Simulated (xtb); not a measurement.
# triplet C2H5BO2, step by step

Aim: a geometry optimisation (triplet C2H5BO2, GFN1-xTB), then the harmonic vibrations (triplet C2H5BO2, GFN1-xTB) of C2H5BO2. 

The results are computed with xtb 6.7.1.

3 further runs of the same task are left out: 3 set aside as unsound or not needed.

## Step 1: The system as given

C2H5BO2 has 10 atoms, charge 0, and is taken as a triplet. SMILES of the parent species: `COBC=O`. Geometry: a rough force-field guess. This is one conformer, not always the lowest. That shape belongs to the parent species and isn't relaxed for this state. The run starts from this shape.

Bond lengths: C1–O2 1.423 Å, O2–B3 1.453 Å, B3–C4 1.545 Å, C4–O5 1.293 Å, C1–H6 1.083 Å, C1–H7 1.090 Å, C1–H8 1.140 Å, B3–H9 1.240 Å, C4–H10 1.020 Å. Some angles: C1–O2–B3 106.3°, O2–B3–C4 125.4°, B3–C4–O5 115.9°, O2–C1–H6 111.1°, O2–C1–H7 112.5°, O2–C1–H8 102.9°, O2–B3–H9 117.4°, C4–B3–H9 117.2°, B3–C4–H10 125.1°, O5–C4–H10 118.9°.

## Step 2: A structure relaxation at GFN1-xTB (ALPB ethylacetate) (run 1)

struc.xyz

```xyz
10

C     -0.86160000     0.18450000     1.24090000
O     -0.39110000     1.03560000     0.20150000
B      0.76520000     0.37290000    -0.37740000
C      0.73970000    -0.55020000    -1.61580000
O     -0.42430000    -0.76720000    -2.13580000
H     -1.25110000    -0.74280000     0.83990000
H     -0.15210000     0.09840000     2.06400000
H     -1.76120000     0.75400000     1.64870000
H      1.86890000     0.59410000     0.14320000
H      1.55080000    -1.03050000    -2.00630000
```

Run with:

```console
$ xtb struc.xyz --gfn1 --norestart --alpb ethylacetate --opt tight --chrg 0 --uhf 2 | tee struc.out
```

What it wrote:

```text
* xtb version 6.7.1
   ID    Z sym.   atoms
    1    6 C      1, 4
    2    8 O      2, 5
    3    5 B      3
    4    1 H      6-10

           -------------------------------------------------
          |                Calculation Setup                |
           -------------------------------------------------

          program call               : xtb struc.xyz --gfn1 --norestart --alpb ethylacetate --opt tight --chrg 0 --uhf 2
          coordinate file            : struc.xyz
          omp threads                :                     1

########################################################################
[WARNING] Please study the warnings concerning your input carefully
-1- prog_main_parseArguments: The use of '--gfn1' is discouraged, please use '--gfn 1' next time
########################################################################

           -------------------------------------------------
          |                 G F N 1 - x T B                 |
           -------------------------------------------------

      * Hamiltonian:
        H0-scaling (s, p, d)           1.850000    2.250000    2.000000
        zeta-weighting                 0.000000
      * Dispersion:
        s8                             2.400000
        a1                             0.630000
        a2                             5.000000
        s9                             0.000000
      * Repulsion:
        kExp                           1.500000
        rExp                           1.000000
      * Coulomb:
        alpha                          2.000000
        third order                    atomic
        anisotropic                    false
      * Halogen bond correction:
        rad-scale                      1.300000
        damping                        0.440000

      * Solvation model:               ALPB
        Solvent                        ethylacetate
        Parameter file                 internal GFN1-xTB/ALPB
        Dielectric constant                6.0200E+00
        Reference state                gsolv [1 M gas/solution]
        Free energy shift                  4.8346E-03 Eh       3.0338E+00 kcal/mol
        Temperature                        2.9815E+02 K
        Density                            8.8300E-01 kg/L
        Solvent mass                       7.2106E+01 g/mol
        Interaction kernel             P16
        Born radius scaling (c1)           1.6341E+00
        Born radii integrator          GBOBC
        Born offset                        0.0000E+00 a0       0.0000E+00 AA
        H-bond correction              true
        Ion screening                  false
        Surface tension                    1.0000E-05 Eh       1.5569E+01 dyn/cm
        Grid points                               230 per atom

          ...................................................
          :                      SETUP                      :
          :.................................................:
          :  # basis functions                  30          :
          :  # atomic orbitals                  30          :
          :  # shells                           20          :
          :  # electrons                        28          :
          :  # halogen bonds                     0          :
          :  max. iterations                   250          :
          :  Hamiltonian                  GFN1-xTB          :
          :  restarted?                      false          :
          :  GBSA solvation                   true          :
          :  PC potential                    false          :
          :  electronic temp.          300.0000000     K    :
          :  accuracy                    1.0000000          :
          :  -> integral cutoff          0.2500000E+02      :
          :  -> integral neglect         0.1000000E-07      :
          :  -> SCF convergence          0.1000000E-05 Eh   :
          :  -> wf. convergence          0.2000000E-04 e    :
          :  Broyden damping             0.4000000          :
          :  net charge                          0          :
          :  unpaired electrons                  2          :
          ...................................................

 iter      E             dE          RMSdq      gap      omega  full diag
   1    -17.6348222 -0.176348E+02  0.786E+00    4.05       0.0  T
   2    -17.7294529 -0.946307E-01  0.477E+00    3.72       1.0  T
   3    -17.7211189  0.833404E-02  0.229E+00    3.92       1.0  T
[... 8 lines of this table left out ...]
  12    -17.7419780 -0.828422E-10  0.803E-06    3.79    3938.3  T

   *** convergence criteria satisfied after 12 iterations ***

         #    Occupation            Energy/Eh            Energy/eV
      -------------------------------------------------------------
         1        2.0000           -0.7921392             -21.5552
       ...           ...                  ...                  ...
         9        2.0000           -0.5658032             -15.3963
        10        2.0000           -0.5586846             -15.2026
        11        2.0000           -0.5167232             -14.0608
[... 8 lines of this table left out ...]
        20                         -0.0758756              -2.0647
       ...                                ...                  ...
        30                          0.5531398              15.0517
      -------------------------------------------------------------
                  HL-Gap            0.1393779 Eh            3.7927 eV
             Fermi-level           -0.3712913 Eh          -10.1034 eV

 transition dipole moment (au) for excitation:          14          15
[... 17 lines left out ...]
         :: total energy             -17.606686479475 Eh    ::
[... 44 lines left out ...]
          :   energy convergence         0.1000000E-05 Eh   :
          :   grad. convergence          0.8000000E-03 Eh/α :
[... 26 lines left out ...]
 * total energy  :   -17.6066865 Eh     change       -0.5115908E-12 Eh
[... 16 lines left out ...]
 * total energy  :   -17.6220819 Eh     change       -0.1539542E-01 Eh
[... 16 lines left out ...]
 * total energy  :   -17.6272834 Eh     change       -0.5201459E-02 Eh
[... 16 lines left out ...]
 * total energy  :   -17.6291490 Eh     change       -0.1865668E-02 Eh
[... 16 lines left out ...]
 * total energy  :   -17.6307163 Eh     change       -0.1567319E-02 Eh
[... 16 lines left out ...]
 * total energy  :   -17.6316927 Eh     change       -0.9763728E-03 Eh
[... 18 lines left out ...]
 * total energy  :   -17.6334658 Eh     change       -0.1773072E-02 Eh
[... 16 lines left out ...]
 * total energy  :   -17.6357186 Eh     change       -0.2252776E-02 Eh
[... 16 lines left out ...]
 * total energy  :   -17.6375520 Eh     change       -0.1833408E-02 Eh
[... 16 lines left out ...]
 * total energy  :   -17.6392431 Eh     change       -0.1691077E-02 Eh
[... 16 lines left out ...]
 * total energy  :   -17.6383715 Eh     change        0.8715710E-03 Eh
[... 16 lines left out ...]
 * total energy  :   -17.6405385 Eh     change       -0.2167039E-02 Eh
[... 16 lines left out ...]
 * total energy  :   -17.6404047 Eh     change        0.1338545E-03 Eh
[... 16 lines left out ...]
 * total energy  :   -17.6417956 Eh     change       -0.1390901E-02 Eh
[... 16 lines left out ...]
 * total energy  :   -17.6420214 Eh     change       -0.2258399E-03 Eh
[... 18 lines left out ...]
 * total energy  :   -17.6422594 Eh     change       -0.2380266E-03 Eh
[... 18 lines left out ...]
 * total energy  :   -17.6424387 Eh     change       -0.1793009E-03 Eh
[... 18 lines left out ...]
 * total energy  :   -17.6424947 Eh     change       -0.5592275E-04 Eh
[... 17 lines left out ...]
 * total energy  :   -17.6425507 Eh     change       -0.5605965E-04 Eh
[... 18 lines left out ...]
 * total energy  :   -17.6426010 Eh     change       -0.5027378E-04 Eh
[... 28 lines left out ...]
 * total energy  :   -17.6426223 Eh     change       -0.2130653E-04 Eh
[... 17 lines left out ...]
 * total energy  :   -17.6426458 Eh     change       -0.2346615E-04 Eh
[... 17 lines left out ...]
 * total energy  :   -17.6426493 Eh     change       -0.3528498E-05 Eh
[... 16 lines left out ...]
 * total energy  :   -17.6426534 Eh     change       -0.4082051E-05 Eh
[... 15 lines left out ...]
 * total energy  :   -17.6426537 Eh     change       -0.3241085E-06 Eh
[... 4 lines left out ...]
   *** GEOMETRY OPTIMIZATION CONVERGED AFTER 25 ITERATIONS ***
[... 2 lines left out ...]
 total energy gain   :        -0.0359672 Eh      -22.5698 kcal/mol
[... 15 lines left out ...]
 final structure:
[... 33 lines left out ...]
          |                Final Singlepoint                |
[... 19 lines left out ...]
          :  -> SCF convergence          0.1000000E-05 Eh   :
          :  -> wf. convergence          0.2000000E-04 e    :
[... 10 lines left out ...]
   *** convergence criteria satisfied after 3 iterations ***
[... 16 lines left out ...]
 transition dipole moment (au) for excitation:          14          15
     X       Y       Z
   0.0431  -0.0724   0.0449  total (au/Debye):    0.095   0.243
 dE (eV)             :    2.209
 oscillator strength :  0.69773E-03

 SCC (total)                   0 d,  0 h,  0 min,  0.009 sec
 SCC setup                      ...        0 min,  0.000 sec (  2.485%)
 Dispersion                     ...        0 min,  0.000 sec (  0.319%)
 classical contributions        ...        0 min,  0.000 sec (  0.130%)
 integral evaluation            ...        0 min,  0.002 sec ( 21.583%)
 iterations                     ...        0 min,  0.001 sec (  8.185%)
 molecular gradient             ...        0 min,  0.004 sec ( 43.264%)
 printout                       ...        0 min,  0.002 sec ( 23.875%)

         :::::::::::::::::::::::::::::::::::::::::::::::::::::
         ::                     SUMMARY                     ::
         :::::::::::::::::::::::::::::::::::::::::::::::::::::
         :: total energy             -17.642653699639 Eh    ::
         :: total w/o Gsasa/hb       -17.639406783200 Eh    ::
         :: gradient norm              0.000127170428 Eh/a0 ::
         :: HOMO-LUMO gap              4.310332594077 eV    ::
         ::.................................................::
         :: SCC energy               -17.792624976817 Eh    ::
         :: -> electrostatic           0.076928311605 Eh    ::
         :: -> Gsolv                  -0.009905661804 Eh    ::
         ::    -> Gelec               -0.006658745365 Eh    ::
         ::    -> Gsasa               -0.007692944124 Eh    ::
         ::    -> Ghb                 -0.000388598427 Eh    ::
         ::    -> Gshift               0.004834626112 Eh    ::
         :: repulsion energy           0.152616569472 Eh    ::
         :: dispersion energy         -0.002645292294 Eh    ::
         :: halogen bond corr.         0.000000000000 Eh    ::
         :: add. restraining           0.000000000000 Eh    ::
         :: total charge              -0.000000000000 e     ::
         :::::::::::::::::::::::::::::::::::::::::::::::::::::

           -------------------------------------------------
          |                Property Printout                |
           -------------------------------------------------

    * Orbital Energies and Occupations

         #    Occupation            Energy/Eh            Energy/eV
      -------------------------------------------------------------
         1        2.0000           -0.8075695             -21.9751
       ...           ...                  ...                  ...
         3        2.0000           -0.6923038             -18.8385
         4        2.0000           -0.6410890             -17.4449
         5        2.0000           -0.6294604             -17.1285
[... 20 lines of this table left out ...]
        26                          0.2826106               7.6902
       ...                                ...                  ...
        30                          0.6526355              17.7591
      -------------------------------------------------------------
                  HL-Gap            0.1584018 Eh            4.3103 eV
             Fermi-level           -0.3524342 Eh           -9.5902 eV

  Mulliken/CM5 charges         n(s)   n(p)   n(d)
     1C     0.17611  0.06443   0.981  2.843  0.000
     2O    -0.42317 -0.45866   1.657  4.766  0.000
     3B     0.32767  0.10595   0.905  1.768  0.000
[... 6 lines of this table left out ...]
    10H     0.07565  0.14235   0.924  0.000  0.000

Wiberg/Mayer (AO) data.
largest (>0.10) Wiberg bond orders for each atom

 ---------------------------------------------------------------------------
     #   Z sym  total        # sym  WBO       # sym  WBO       # sym  WBO
 ---------------------------------------------------------------------------
     1   6 C    3.888 --     7 H    0.975     8 H    0.975     2 O    0.932
                             6 H    0.915
     2   8 O    2.285 --     3 B    1.171     1 C    0.932
     3   5 B    3.338 --     2 O    1.171     4 C    1.043     9 H    0.902
                             5 O    0.136
     4   6 C    3.670 --     5 O    1.632     3 B    1.043    10 H    0.892
     5   8 O    2.000 --     4 C    1.632     3 B    0.136
     6   1 H    1.012 --     1 C    0.915
     7   1 H    1.010 --     1 C    0.975
     8   1 H    1.010 --     1 C    0.975
     9   1 H    0.998 --     3 B    0.902
    10   1 H    0.997 --     4 C    0.892
 ---------------------------------------------------------------------------

Topologies differ in total number of bonds
Writing topology from bond orders to xtbtopo.mol

 dipole moment from electron density (au)
     X       Y       Z
   0.4171   0.4265   0.2931  total (Debye):    1.689

           -------------------------------------------------
          |                Geometry Summary                 |
           -------------------------------------------------

      molecular mass/u    :       71.8710134
   center of mass at/Å    :        0.0512771      -0.1030667      -0.2002863
  moments of inertia/u·Å² :        0.5421610E+02   0.1167019E+03   0.1676893E+03
rotational constants/cm⁻¹ :        0.3109341E+00   0.1444504E+00   0.1005290E+00

 * 8 selected distances

     #   Z          #   Z                                           value/Å
     1   6 C        2   8 O                                       1.4003972
     2   8 O        3   5 B                                       1.3556505
     3   5 B        4   6 C                                       1.5350783 (max)
     1   6 C        6   1 H                                       1.1020113
     1   6 C        7   1 H                                       1.0945152
     1   6 C        8   1 H                                       1.0945059
     3   5 B        9   1 H                                       1.1772816
     4   6 C       10   1 H                                       1.0924861 (min)

 * 5 distinct bonds (by element types)

   Z      Z             #   av. dist./Å        max./Å        min./Å
   1 H    5 B           1     1.1772816     1.1772816     1.1772816
   1 H    6 C           4     1.0958797     1.1020113     1.0924861
   5 B    6 C           1     1.5350783     1.5350783     1.5350783
   5 B    8 O           1     1.3556505     1.3556505     1.3556505
   6 C    8 O           1     1.4003972     1.4003972     1.4003972

optimized geometry written to: xtbopt.xyz

           -------------------------------------------------
          | TOTAL ENERGY              -17.642653699639 Eh   |
          | GRADIENT NORM               0.000127170428 Eh/α |
          | HOMO-LUMO GAP               4.310332594077 eV   |
           -------------------------------------------------

------------------------------------------------------------------------
------------------------------------------------------------------------
 total:
 * wall-time:     0 d,  0 h,  0 min,  0.233 sec
 *  cpu-time:     0 d,  0 h,  0 min,  0.233 sec
 * ratio c/w:     1.000 speedup
 SCF:
 * wall-time:     0 d,  0 h,  0 min,  0.012 sec
 *  cpu-time:     0 d,  0 h,  0 min,  0.012 sec
 * ratio c/w:     1.000 speedup
 ANC optimizer:
 * wall-time:     0 d,  0 h,  0 min,  0.215 sec
 *  cpu-time:     0 d,  0 h,  0 min,  0.215 sec
 * ratio c/w:     1.000 speedup
```

Standard error:

```text
normal termination of xtb
```

It also wrote xtbopt.xyz:

```text
10
 energy: -17.642653699639 gnorm: 0.000127170428 xtb: 6.7.1
C           -0.94205958154078        0.15451731560707        1.17123165723918
O            0.30568824161404        0.65772414584692        0.78261833141503
B            1.06625243107324        0.42887408269284       -0.31599788349889
C            0.58997058127637       -0.53397944532428       -1.41259879599801
O           -0.50427649434807       -1.15034075742720       -1.35922864455546
H           -1.31920053003809       -0.54000127017869        0.40322296538970
H           -0.84430465714579       -0.38239829217823        2.11998294730162
H           -1.65251883624130        0.97919434451853        1.28568030686888
H            2.10155543046832        0.97936563283339       -0.42134713935855
H            1.28209341488190       -0.64415575639028       -2.25066374480349
```

It took 0.26 s on 1 thread of Intel Xeon Platinum 8259CL at 2.50GHz (Skylake/Cascade Lake), shared host.

Step by step:

```
step  energy from the first frame kept (eV)
   0                                 0.0000
   1                                -0.4189
   2                                -0.5605
   3                                -0.6112
   4                                -0.6539
   5                                -0.6805
   6                                -0.7287
   7                                -0.7900
   8                                -0.8399
   9                                -0.8859
  10                                -0.8622
  11                                -0.9212
  12                                -0.9175
  13                                -0.9554
  14                                -0.9615
  15                                -0.9680
  16                                -0.9729
  17                                -0.9744
  18                                -0.9759
  19                                -0.9773
  20                                -0.9779
  21                                -0.9785
  22                                -0.9786
  23                                -0.9787
  24                                -0.9787
```

After the run. Bond lengths: C1–O2 1.400 Å, O2–B3 1.356 Å, B3–C4 1.535 Å, C4–O5 1.257 Å, C1–H6 1.102 Å, C1–H7 1.095 Å, C1–H8 1.095 Å, B3–H9 1.177 Å, C4–H10 1.092 Å. Some angles: C1–O2–B3 131.6°, O2–B3–C4 120.7°, B3–C4–O5 123.2°, O2–C1–H6 109.8°, O2–C1–H7 109.7°, O2–C1–H8 109.7°, O2–B3–H9 119.1°, C4–B3–H9 120.1°, B3–C4–H10 114.5°, O5–C4–H10 122.3°.

[end of part 1 of 2]
